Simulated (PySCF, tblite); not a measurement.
**C4H9GeN3O: geometry, infrared bands and NMR shifts**

Wanted: the infrared bands and NMR shifts of C4H9GeN3O (`C[NH][Ge@@H]([C]#N)[N](C)C=O`), by calculation.

Computed with tblite 0.8.0 and PySCF 2.14.0, with density-fitted response routines of our own, on a single molecule in the gas phase. Atoms count from 0, in the outputs and in this text.

## (1) The starting structure

18 atoms, charge 0, multiplicity 1; geometry from: force field or distance geometry start.

Bonds of the start (Å): C0–N1 1.48, N1–Ge2 1.88, Ge2–C3 1.90, C3–N4 1.15, Ge2–N5 1.89, N5–C6 1.46, N5–C7 1.42, C7–O8 1.24, C0–H9 1.10, C0–H10 1.10, C0–H11 1.11, N1–H12 1.03, Ge2–H13 1.53, C6–H14 1.10, C6–H15 1.10, C6–H16 1.12, C7–H17 1.10.

## (2) Optimising the geometry with GFN2-xTB

Job settings and geometry (Å):

```
{"job": {"kind": "relax", "xc": "GFN2-xTB", "basis": "xTB"}, "charge": 0, "multiplicity": 1}
C      2.590000    -0.505000    -0.750200
N      1.399200     0.108300    -1.374600
Ge     0.333600     0.624900     0.081000
C      0.028000     2.496900    -0.079900
N     -0.143100     3.632000    -0.151900
N     -1.357000    -0.207200    -0.099800
C     -1.536500    -1.518100     0.523800
C     -2.410400     0.419400    -0.810600
O     -2.304700     1.529200    -1.363400
H      2.593500    -0.282100     0.325200
H      3.489600    -0.128000    -1.261700
H      2.558200    -1.596500    -0.947200
H      1.720200     0.913100    -1.929600
H      1.015700     0.222200     1.392100
H     -1.404200    -1.370900     1.606600
H     -2.507200    -1.968100     0.251800
H     -0.724200    -2.202800     0.167700
H     -3.349400    -0.161100    -0.855900
```

Started as:

```console
$ OMP_NUM_THREADS=1 python probes_run.py task.json out
```

The driver reads the jobs from task.json and runs them one after another.

The log of the run:

```text
step      E/eV     max force
  0    -757.52646    3.136
  1    -757.71015    3.107
  2    -757.78690    3.745
  3    -757.90100    2.047
  4    -757.97336    0.758
  5    -758.03128    0.669
  6    -758.10369    0.708
  7    -758.14440    0.458
  8    -758.16964    0.397
  9    -758.18611    0.458
 10    -758.20490    0.384
 11    -758.21993    0.258
 12    -758.23470    0.279
 13    -758.24717    0.308
 14    -758.25736    0.283
 15    -758.26603    0.207
 16    -758.27344    0.212
 17    -758.27995    0.241
 18    -758.28729    0.253
 19    -758.29645    0.294
 20    -758.30744    0.308
 21    -758.31849    0.273
 22    -758.31608    0.933
 23    -758.33058    0.305
 24    -758.33493    0.181
 25    -758.34144    0.208
 26    -758.34638    0.211
 27    -758.35100    0.149
 28    -758.35391    0.107
 29    -758.35579    0.148
 30    -758.35774    0.127
 31    -758.35977    0.146
 32    -758.36172    0.098
 33    -758.36365    0.109
 34    -758.36668    0.136
 35    -758.37098    0.200
 36    -758.37538    0.206
 37    -758.37922    0.163
 38    -758.38285    0.123
 39    -758.38691    0.149
 40    -758.39140    0.148
 41    -758.39557    0.157
 42    -758.39978    0.179
 43    -758.40522    0.214
 44    -758.41305    0.251
 45    -758.42358    0.271
 46    -758.43515    0.285
 47    -758.44461    0.318
 48    -758.44005    0.733
 49    -758.45605    0.263
 50    -758.46023    0.220
 51    -758.46778    0.254
 52    -758.47030    0.303
 53    -758.47413    0.200
 54    -758.47767    0.176
 55    -758.48072    0.211
 56    -758.48467    0.239
 57    -758.48776    0.160
 58    -758.49115    0.158
 59    -758.49483    0.178
 60    -758.49894    0.181
 61    -758.50372    0.198
 62    -758.50950    0.265
 63    -758.51639    0.408
 64    -758.52360    0.420
 65    -758.52938    0.273
 66    -758.53331    0.125
 67    -758.53646    0.120
 68    -758.53945    0.193
 69    -758.54215    0.128
 70    -758.54511    0.235
 71    -758.54747    0.131
 72    -758.54919    0.178
 73    -758.55001    0.126
 74    -758.55084    0.084
 75    -758.55265    0.094
 76    -758.55322    0.099
 77    -758.55409    0.072
 78    -758.55466    0.064
 79    -758.55531    0.084
 80    -758.55605    0.103
 81    -758.55711    0.118
 82    -758.55832    0.106
 83    -758.55953    0.112
 84    -758.56050    0.082
 85    -758.56116    0.049
 86    -758.56166    0.051
 87    -758.56214    0.062
 88    -758.56260    0.054
 89    -758.56307    0.047
 90    -758.56350    0.045
 91    -758.56380    0.050
 92    -758.56412    0.038
 93    -758.56444    0.034
 94    -758.56483    0.043
 95    -758.56522    0.057
 96    -758.56557    0.066
 97    -758.56586    0.050
 98    -758.56614    0.035
 99    -758.56642    0.032
100    -758.56663    0.025
101    -758.56676    0.025
102    -758.56684    0.025
103    -758.56692    0.025
104    -758.56702    0.023
105    -758.56713    0.026
106    -758.56728    0.032
107    -758.56744    0.031
108    -758.56758    0.026
109    -758.56767    0.025
110    -758.56773    0.021
111    -758.56780    0.021
112    -758.56788    0.020
113    -758.56796    0.023
114    -758.56803    0.023
115    -758.56811    0.025
116    -758.56820    0.021
117    -758.56828    0.020
118    -758.56835    0.023
119    -758.56840    0.020
120    -758.56846    0.026
121    -758.56856    0.031
122    -758.56873    0.040
123    -758.56899    0.062
124    -758.56943    0.086
125    -758.57003    0.085
126    -758.57077    0.062
127    -758.57088    0.149
128    -758.57181    0.056
129    -758.57213    0.038
130    -758.57262    0.060
131    -758.57282    0.030
132    -758.57316    0.034
133    -758.57350    0.036
134    -758.57385    0.048
135    -758.57431    0.074
136    -758.57476    0.109
137    -758.57440    0.173
138    -758.57546    0.045
139    -758.57562    0.041
140    -758.57579    0.020
141    -758.57590    0.029
142    -758.57594    0.024
143    -758.57601    0.019
144    -758.57604    0.021
145    -758.57608    0.014
146    -758.57613    0.016
147    -758.57619    0.015
148    -758.57625    0.021
149    -758.57631    0.019
150    -758.57636    0.016
151    -758.57643    0.019
152    -758.57654    0.027
153    -758.57671    0.035
154    -758.57694    0.042
155    -758.57720    0.054
156    -758.57738    0.054
157    -758.57751    0.034
158    -758.57762    0.029
159    -758.57773    0.024
160    -758.57777    0.014
161    -758.57780    0.017
162    -758.57781    0.011
163    -758.57783    0.013
164    -758.57785    0.013
165    -758.57788    0.012
166    -758.57792    0.015
167    -758.57796    0.017
168    -758.57801    0.018
169    -758.57805    0.016
170    -758.57809    0.013
171    -758.57812    0.010
```

Step by step: (not every step is listed)

| step | energy from step 0 (eV) | largest force (eV/Å) |
| --- | --- | --- |
| 0 | 0.0000 | 3.1363 |
| 1 | -0.1837 | 3.1072 |
| 2 | -0.2604 | 3.7448 |
| 3 | -0.3745 | 2.0472 |
| 4 | -0.4469 | 0.7578 |
| 5 | -0.5048 | 0.6693 |
| 6 | -0.5772 | 0.7084 |
| 7 | -0.6179 | 0.4582 |
| 8 | -0.6432 | 0.3966 |
| 23 | -0.8041 | 0.3046 |
| 38 | -0.8564 | 0.1235 |
| 53 | -0.9477 | 0.1998 |
| 68 | -1.0130 | 0.1929 |
| 83 | -1.0331 | 0.1124 |
| 98 | -1.0397 | 0.0347 |
| 113 | -1.0415 | 0.0233 |
| 128 | -1.0453 | 0.0565 |
| 143 | -1.0495 | 0.0194 |
| 158 | -1.0512 | 0.0291 |
| 166 | -1.0515 | 0.0147 |
| 167 | -1.0515 | 0.0168 |
| 168 | -1.0515 | 0.0184 |
| 169 | -1.0516 | 0.0159 |
| 170 | -1.0516 | 0.0127 |
| 171 | -1.0517 | 0.0099 |

Close pairs (by a distance rule), those that changed most:

| bond | before (Å) | after (Å) | change (Å) |
| --- | --- | --- | --- |
| N5–C7 | 1.417 | 1.326 | -0.091 |
| N1–Ge2 | 1.876 | 1.798 | -0.079 |
| Ge2–N5 | 1.893 | 1.924 | +0.031 |
| C6–H16 | 1.120 | 1.092 | -0.028 |
| C0–N1 | 1.478 | 1.454 | -0.024 |
| C7–O8 | 1.244 | 1.221 | -0.024 |
| N5–C6 | 1.463 | 1.441 | -0.021 |
| Ge2–H13 | 1.532 | 1.514 | -0.018 |

The next job starts from the end point, and lists it.

## (3) Harmonic vibrations with GFN2-xTB

Job settings and geometry (Å):

```
{"job": {"kind": "ir", "xc": "GFN2-xTB", "basis": "xTB"}, "charge": 0, "multiplicity": 1}
C      2.573936    -0.464141    -1.070210
N      1.712777     0.700395    -0.943511
Ge     0.312864     0.781179     0.181203
C     -0.334049     2.588828     0.241707
N     -0.737470     3.654425     0.331471
N     -1.220384    -0.362285    -0.030682
C     -1.779618    -1.324408     0.885167
C     -1.733487    -0.108076    -1.226373
O     -1.201107     0.718353    -1.949949
H      2.693036    -0.921544    -0.087652
H      3.556428    -0.151158    -1.428238
H      2.177478    -1.217928    -1.757501
H      1.559795     1.144719    -1.840386
H      0.789327     0.354185     1.553636
H     -1.132385    -1.378149     1.760026
H     -2.779381    -1.023020     1.206575
H     -1.836646    -2.314022     0.426038
H     -2.629875    -0.671036    -1.527738
```

The log of the run:

```text
mode    cm-1     km/mol
  1      48.3      0.26
  2      57.4      2.37
  3      75.3      2.88
  4      85.5      1.19
  5      87.0      2.00
  6     137.4      2.43
  7     162.4     27.39
  8     191.1     12.63
  9     225.5      1.69
 10     245.9     20.90
 11     255.2      4.29
 12     295.0     18.41
 13     331.6     13.14
 14     345.8     24.59
 15     437.8     19.30
 16     473.1     51.84
 17     529.1    148.58
 18     614.5    146.23
 19     636.1      9.07
 20     686.2     19.73
 21     712.9     84.55
 22     931.8      3.50
 23    1032.1     71.33
 24    1053.9     40.17
 25    1094.2     30.38
 26    1101.4      1.17
 27    1113.9     29.63
 28    1174.1     44.88
 29    1295.8     10.92
 30    1312.9     39.76
 31    1391.1     37.10
 32    1417.1      2.85
 33    1425.2     45.76
 34    1468.6      7.20
 35    1479.2     14.26
 36    1480.2      4.14
 37    1497.0      3.92
 38    1675.7    526.03
 39    1905.8    294.53
 40    2346.3     42.34
 41    2830.8    153.76
 42    2924.9     51.28
 43    2959.2     29.95
 44    2971.7     41.52
 45    2978.8     44.96
 46    2995.2     24.92
 47    3005.4     11.97
 48    3388.0      4.49
```

The strongest bands and the atoms that carry them (share of the mass-weighted mode):

| cm⁻¹ | km/mol | atoms |
| --- | --- | --- |
| 473 | 51.8 | N4 36 %, C3 29 %, Ge2 27 % |
| 529 | 148.6 | N1 37 %, H12 35 %, Ge2 11 % |
| 614 | 146.2 | H13 46 %, H12 18 %, N1 14 %, Ge2 13 % |
| 713 | 84.5 | H13 72 % |
| 1032 | 71.3 | H14 34 %, C6 20 %, C7 19 %, N5 12 % |
| 1676 | 526.0 | C7 63 %, O8 31 % |
| 1906 | 294.5 | H13 99 % |
| 2831 | 153.8 | H17 94 % |

## (4) Shielding tensors: PBE0/pcSseg-1

The job, as its differences from that of step 3:

```diff
@@ -1,2 +1,2 @@
-{"job": {"kind": "ir", "xc": "GFN2-xTB", "basis": "xTB"}, "charge": 0, "multiplicity": 1}
+{"job": {"kind": "nmr", "xc": "PBE0", "basis": "pcSseg-1"}, "charge": 0, "multiplicity": 1}
 C      2.573936    -0.464141    -1.070210
```

Method: GIAO PBE0/pcSseg-1 NMR shielding, non-relativistic, gas phase.

The log of the run:

```text
coarse grid: 70928 points
cycle   1  E = -2473.1350054949  dE =  5.829e-01  |g| = 1.257e+00  |ddm| = 3.999e+00
cycle   2  E = -2472.4463015007  dE =  6.887e-01  |g| = 2.203e+00  |ddm| = 2.321e+00
cycle   3  E = -2473.3043740355  dE = -8.581e-01  |g| = 5.041e-01  |ddm| = 1.883e+00
cycle   4  E = -2473.3494202542  dE = -4.505e-02  |g| = 1.225e-01  |ddm| = 3.717e-01
cycle   5  E = -2473.3515658005  dE = -2.146e-03  |g| = 4.384e-02  |ddm| = 9.602e-02
cycle   6  E = -2473.3519276444  dE = -3.618e-04  |g| = 1.013e-02  |ddm| = 3.212e-02
cycle   7  E = -2473.3519426903  dE = -1.505e-05  |g| = 4.357e-03  |ddm| = 9.063e-03
cycle   8  E = -2473.3519462561  dE = -3.566e-06  |g| = 1.565e-03  |ddm| = 3.295e-03
final grid: 150408 points
cycle   9  E = -2473.3519915150  dE =  1.941e-06  |g| = 3.463e-03  |ddm| = 3.096e-03
cycle  10  E = -2473.3519794460  dE =  1.207e-05  |g| = 8.267e-03  |ddm| = 5.976e-03
cycle  11  E = -2473.3519940358  dE = -1.459e-05  |g| = 2.997e-04  |ddm| = 4.290e-03
cycle  12  E = -2473.3519940491  dE = -1.337e-08  |g| = 3.469e-05  |ddm| = 2.290e-04
cycle  13  E = -2473.3519940494  dE = -2.165e-10  |g| = 1.061e-05  |ddm| = 3.157e-05
converged SCF energy = -2473.3519940494

GIAO shielding tensors (ppm)
atom      isotropic    diamagn.    paramagn.     s11        s22        s33       span
  0 C      153.267     244.044     -90.777    129.520    143.795    186.486     56.966
  1 N      223.821     326.773    -102.952    202.927    209.283    259.253     56.326
  2 Ge    1408.179    2757.825   -1349.646   1239.097   1422.088   1563.351    324.254
  3 C       65.441     264.557    -199.116    -49.118    -45.821    291.261    340.379
  4 N      -83.233     338.375    -421.608   -282.170   -273.513    305.985    588.155
  5 N      120.055     339.456    -219.401     11.263    134.517    214.386    203.123
  6 C      157.210     243.771     -86.561    136.020    146.941    188.669     52.649
  7 C       12.807     248.490    -235.683    -64.334     15.068     87.687    152.021
  8 O      -97.693     404.918    -502.611   -334.486   -202.665    244.072    578.559
  9 H       29.181      30.016      -0.835     24.823     27.441     35.278     10.455
 10 H       28.585      26.608       1.977     23.107     26.056     36.592     13.485
 11 H       28.809      29.919      -1.110     23.167     27.101     36.158     12.991
 12 H       30.403      33.567      -3.164     20.853     29.797     40.559     19.706
 13 H       26.977      30.365      -3.388     20.850     22.498     37.584     16.734
 14 H       28.960      30.415      -1.455     24.226     28.536     34.117      9.891
 15 H       28.503      28.433       0.070     23.484     26.364     35.660     12.176
 16 H       28.539      29.337      -0.798     23.741     26.494     35.383     11.642
 17 H       23.286      28.539      -5.253     20.083     23.151     26.625      6.543
```

Run time: 3 min. Hardware: 1 thread of AMD EPYC, shared host; peak memory 0.98 GiB.

Shifts follow as δ = σ(reference) − σ, with reference shieldings (ppm) from runs at the same level and on the same kind of geometry: ¹H TMS 31.72, ¹³C TMS 186.9, ¹⁵N NH3 267.7, ¹⁷O H2O 336.1, ⁷³Ge GeMe4 1331. The references are single molecules in the gas phase, so shifts against H2O, NH3, PH3, H3PO4 or CFCl3 are not on the usual liquid scales and can be off by tens of ppm. Atoms listed in one row are averaged.

| atoms | environment | σ (ppm) | δ (ppm) |
| --- | --- | --- | --- |
| C7 | amide carbonyl carbon | 12.8 | 174.1 |
| C3 | nitrile carbon | 65.4 | 121.5 |
| C0 | methyl carbon bonded to N | 153.3 | 33.7 |
| C6 | methyl carbon bonded to N | 157.2 | 29.7 |
| H17 | hydrogen on an amide carbonyl carbon | 23.29 | 8.43 |
| H13 | hydrogen on a germanium bonded to C, 2 N | 26.98 | 4.74 |
| H14, H15, H16 | hydrogen on a methyl carbon bonded to N | 28.67 | 3.05 |
| H9, H10, H11 | hydrogen on a methyl carbon bonded to N | 28.86 | 2.86 |
| H12 | hydrogen on a nitrogen bonded to C, Ge | 30.40 | 1.31 |
| N4 | nitrile nitrogen | -83.2 | 351.0 |
| N5 | amide-type nitrogen | 120.1 | 147.7 |
| N1 | nitrogen bonded to C, Ge, H | 223.8 | 43.9 |
| Ge2 | germanium bonded to C, 2 N, H | 1408 | -77 |
| O8 | amide-type carbonyl oxygen | -97.7 | 433.8 |

The run also stored atomic charges by several schemes (e):

| atoms | Mulliken | IAO | Hirshfeld | ESP fit |
| --- | --- | --- | --- | --- |
| C0 | -0.09 | -0.30 | -0.07 | -0.13 |
| N1 | -0.73 | -0.62 | -0.23 | -0.64 |
| Ge2 | 1.10 | 0.99 | 0.49 | 0.50 |
| C3 | -0.17 | -0.13 | -0.03 | 0.14 |
| N4 | -0.24 | -0.20 | -0.20 | -0.37 |
| N5 | -0.86 | -0.41 | -0.14 | -0.07 |
| C6 | -0.05 | -0.31 | -0.06 | -0.42 |
| C7 | 0.48 | 0.30 | 0.13 | 0.36 |
| O8 | -0.47 | -0.49 | -0.27 | -0.50 |

Mayer bond orders: C0–N1 0.96, N1–Ge2 1.00, Ge2–C3 0.79, C3–N4 2.96, Ge2–N5 0.61, N5–C6 0.93, N5–C7 1.19, C7–O8 1.75.

The fields below are evaluated on a grid from the run's orbitals.

Frontier orbitals at PBE0/pcSseg-1, with the share of their density that lies nearest to each atom:

| orbital | energy (eV) | lies on |
| --- | --- | --- |
| HOMO | -7.14 | N1 56 %; O8 11 %; H11 8 % |
| LUMO | -0.34 | C7 24 %; O8 14 %; C3 11 % |

ELF in a plane through or near 6 of the atoms.

Ten even steps from '0' (0.00) to '9' (1.00):
```
0000000000000000000000000000
0000000000000121000000000000
0000000000003787510000000000
0000000000036899840000000000
0000000000136667741000000000
0000000000257668531000000000
0000000000057216520000000000
0000000354114675100000000000
0000001689725622343000000000
0000000278743715763169810000
0002886333222235565899980000
0004998688300011252399960000
0000332699810000147631000000
0000000156300000036740000000
0000000000000000003310000000
0000000000000000000000000000
0000000000000000000000000000
0000000000000000000000000000
0000000000000000000000000000
0000000000000000000000000000
```
The map spans 12.5 Å across and 12.6 Å up, centred on the molecule. Atoms in the plane (x, y in Å): Ge2 (-0.3, 0.7), C3 (0.0, 2.6), N4 (0.2, 3.7), C6 (2.3, -1.0), H9 (-2.3, -1.4), H15 (3.2, -0.5).

On the surface of density 0.002 e/bohr³ the electrostatic potential runs from -1.86 V near N4 to 1.37 V near H9.

## (5) What came out

| quantity | value |
| --- | --- |
| strongest single infrared mode (GFN2-xTB) | 1676 cm⁻¹, 526 km/mol |
| zero-point energy (GFN2-xTB) | 81.3 kcal/mol |
| ¹³C shifts against TMS (PBE0/pcSseg-1) | 174.1, 121.5, 33.7, 29.7 ppm |
| ¹H shifts against TMS (PBE0/pcSseg-1, means over atoms taken as alike) | 8.43, 4.74, 3.05, 2.86, 1.31 ppm |
| ¹⁵N shifts against NH3 (PBE0/pcSseg-1) | 351.0, 147.7, 43.9 ppm |
| ⁷³Ge shifts against GeMe4 (PBE0/pcSseg-1) | -77 ppm |
| ¹⁷O shifts against H2O (PBE0/pcSseg-1) | 433.8 ppm |
| surface potential, least and greatest | -1.86 V and 1.37 V |

In words: The optimisation took 171 steps and gained 1.052 eV; among the close pairs (by a distance rule), N5–C7 changed most, from 1.417 to 1.326 Å. All 48 modes are real, so the xTB geometry is a minimum. The strongest single mode, at 1676 cm⁻¹, moves mainly C7. GFN2-xTB is a fitted tight-binding method: band positions and strengths are rough. Its intensities can rank the bands wrongly. C7 (amide carbonyl carbon) lies farthest downfield among carbon, at 174.1 ppm; it is a carbonyl in resonance with an O or N lone pair, the region of acids, esters and amides. By nearest atom (PBE0/pcSseg-1), the HOMO sits on N1 56 %; O8 11 % and the LUMO on C7 24 %; O8 14 %. Spin-orbit coupling is left out, which matters for shieldings and couplings at and beside the heavy atoms.
